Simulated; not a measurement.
# SiCl2 (SMILES Cl[Si]Cl) at B3LYP/STO-3G

What is the electronic atomisation energy of SiCl2 at B3LYP/STO-3G? 

The calculation is run with an electronic-structure code.

39 further runs of the same task are left out: 4 that didn't finish, 35 set aside as unsound or not needed.

**1. The molecule**

SiCl2: 3 atoms, total charge 0, spin state singlet. As SMILES, `Cl[Si]Cl`. The shape is that of a GFN2-xTB optimisation.

Bond lengths: Si1–Cl2 2.052 Å, Si1–Cl3 2.052 Å. Angles: Cl2–Si1–Cl3 101.1°.

**2. A single-point energy at B3LYP/STO-3G**

molecule.yaml

```yaml
crystal:
  periodic: [false, false, false]
  atoms:
    - {symbol: Si, position_ang: [0.005140, -0.006950, -0.869340]}
    - {symbol: Cl, position_ang: [1.581630, -0.018940, 0.444080]}
    - {symbol: Cl, position_ang: [-1.586770, 0.025890, 0.425270]}
basis:
  gaussian: {orbitals: STO-3G}
hamiltonian: {xc: {name: B3LYP}}
accuracy: high
```

Launch:

```
$ dft run molecule.yaml --threads 1 --pin off --max-ram 2610MiB --events-out events.jsonl --progress --plain --runs-dir runs
```

Log:

```text
Warning: RAYON_NUM_THREADS=1 ignored (pool sized by the plan → 1); use --threads N
Functional definition: B3LYP
  name "B3LYP"
  parameter a0 = 0.2
  parameter ax = 0.72
  parameter ac = 0.81
  exchange = (1 - a0 - ax)*slater_x + ax*b88_x + a0*exact_x
  correlation = (1 - ac)*vwn_rpa_c + ac*lyp_c
487 factors; integrals over basis functions are off by at most 1.5e-8 eV
mean field evaluation 1: about -32557.7796 eV, gradient 2.1e1 eV
mean field evaluation 2: about -32555.5339 eV, gradient 3.3e1 eV
mean field evaluation 4: about -32560.2449 eV, gradient 1.1e-1 eV
mean field evaluation 8: about -32560.2500 eV, gradient 6.8e-4 eV
mean field evaluation 16: about -32560.2500 eV, gradient 2.8e-8 eV
mean field -32560.25002448 eV, -1196.5671182696 hartree, gradient 2.8e-8 eV, S^2 0.000000; 0 other end points of the search recorded, 0 dependent functions left out
reference -32560.25005091 eV, -1196.5671192410 hartree; 24, 24 occupied and 3, 3 virtual orbitals, 487 factors
Total energy: -32560.25005091 eV, -1196.5671192410 hartree
```

Run time: 1.3 s. Hardware: 1 thread of Arm Neoverse V1, shared host; peak memory 0.1 GiB.

**3. The Cl atom, same level**

input.yaml

```yaml
crystal:
  periodic: [false, false, false]
  atoms:
    - {symbol: Cl, position_ang: [0.000000, 0.000000, 0.000000]}
basis:
  gaussian:
    orbitals: STO-3G
magnetization:
  spin_polarized: true
  initial_magnetization: 1
accuracy: high
hamiltonian:
  xc: {name: B3LYP}
```

Run the same way, it converges to -455.11819 Eh (log not shown).

**4. The Si atom, same level**

run.yaml

```yaml
crystal:
  periodic: [false, false, false]
  atoms:
    - {symbol: Si, position_ang: [0.000000, 0.000000, 0.000000]}
basis:
  gaussian: {orbitals: STO-3G}
hamiltonian: {xc: {name: B3LYP}}
magnetization: {spin_polarized: true, initial_magnetization: 2}
accuracy: high
```

Launch:

```
$ dft run run.yaml --threads 1 --pin off --max-ram 2610MiB --events-out events.jsonl --progress --plain --runs-dir runs
```

Log:

```text
Warning: RAYON_NUM_THREADS=1 ignored (pool sized by the plan → 1); use --threads N
Functional definition: B3LYP
  name "B3LYP"
  parameter a0 = 0.2
  parameter ax = 0.72
  parameter ac = 0.81
  exchange = (1 - a0 - ax)*slater_x + ax*b88_x + a0*exact_x
  correlation = (1 - ac)*vwn_rpa_c + ac*lyp_c
42 factors; integrals over basis functions are off by at most 2.5e-9 eV
mean field evaluation 1: about -7780.8809 eV, gradient 2.5e-1 eV
mean field evaluation 2: about -7780.8810 eV, gradient 1.3e-2 eV
mean field evaluation 4: about -7780.8806 eV, gradient 8.4e-4 eV
mean field evaluation 8: about -7780.8806 eV, gradient 5.0e-9 eV
mean field -7780.88062209 eV, -285.9420887916 hartree, gradient 5.0e-9 eV, S^2 2.000001; 0 other end points of the search recorded, 0 dependent functions left out
reference -7780.88064237 eV, -285.9420895369 hartree; 8, 6 occupied and 1, 3 virtual orbitals, 42 factors
Total energy: -7780.88064237 eV, -285.9420895369 hartree
```

Run time: 0.4 s. Hardware: 1 thread of Arm Neoverse V1, shared host.

**5. Outcome**

At B3LYP/STO-3G:

| quantity | value |
| --- | --- |
| molecule: total energy | -1196.56712 Eh |
| Cl atom: total energy | -455.11819 Eh |
| Cl atom: ⟨S²⟩ | 0.750 |
| Si atom: total energy | -285.94209 Eh |
| Si atom: ⟨S²⟩ | 2.000 |
| electronic atomisation energy | 10.576 eV |

In words: Taking the molecule apart into free atoms costs 10.58 eV (244 kcal/mol), before zero-point energy and without spin-orbit coupling. In a minimal basis such a difference can be off by several eV, whatever the method.
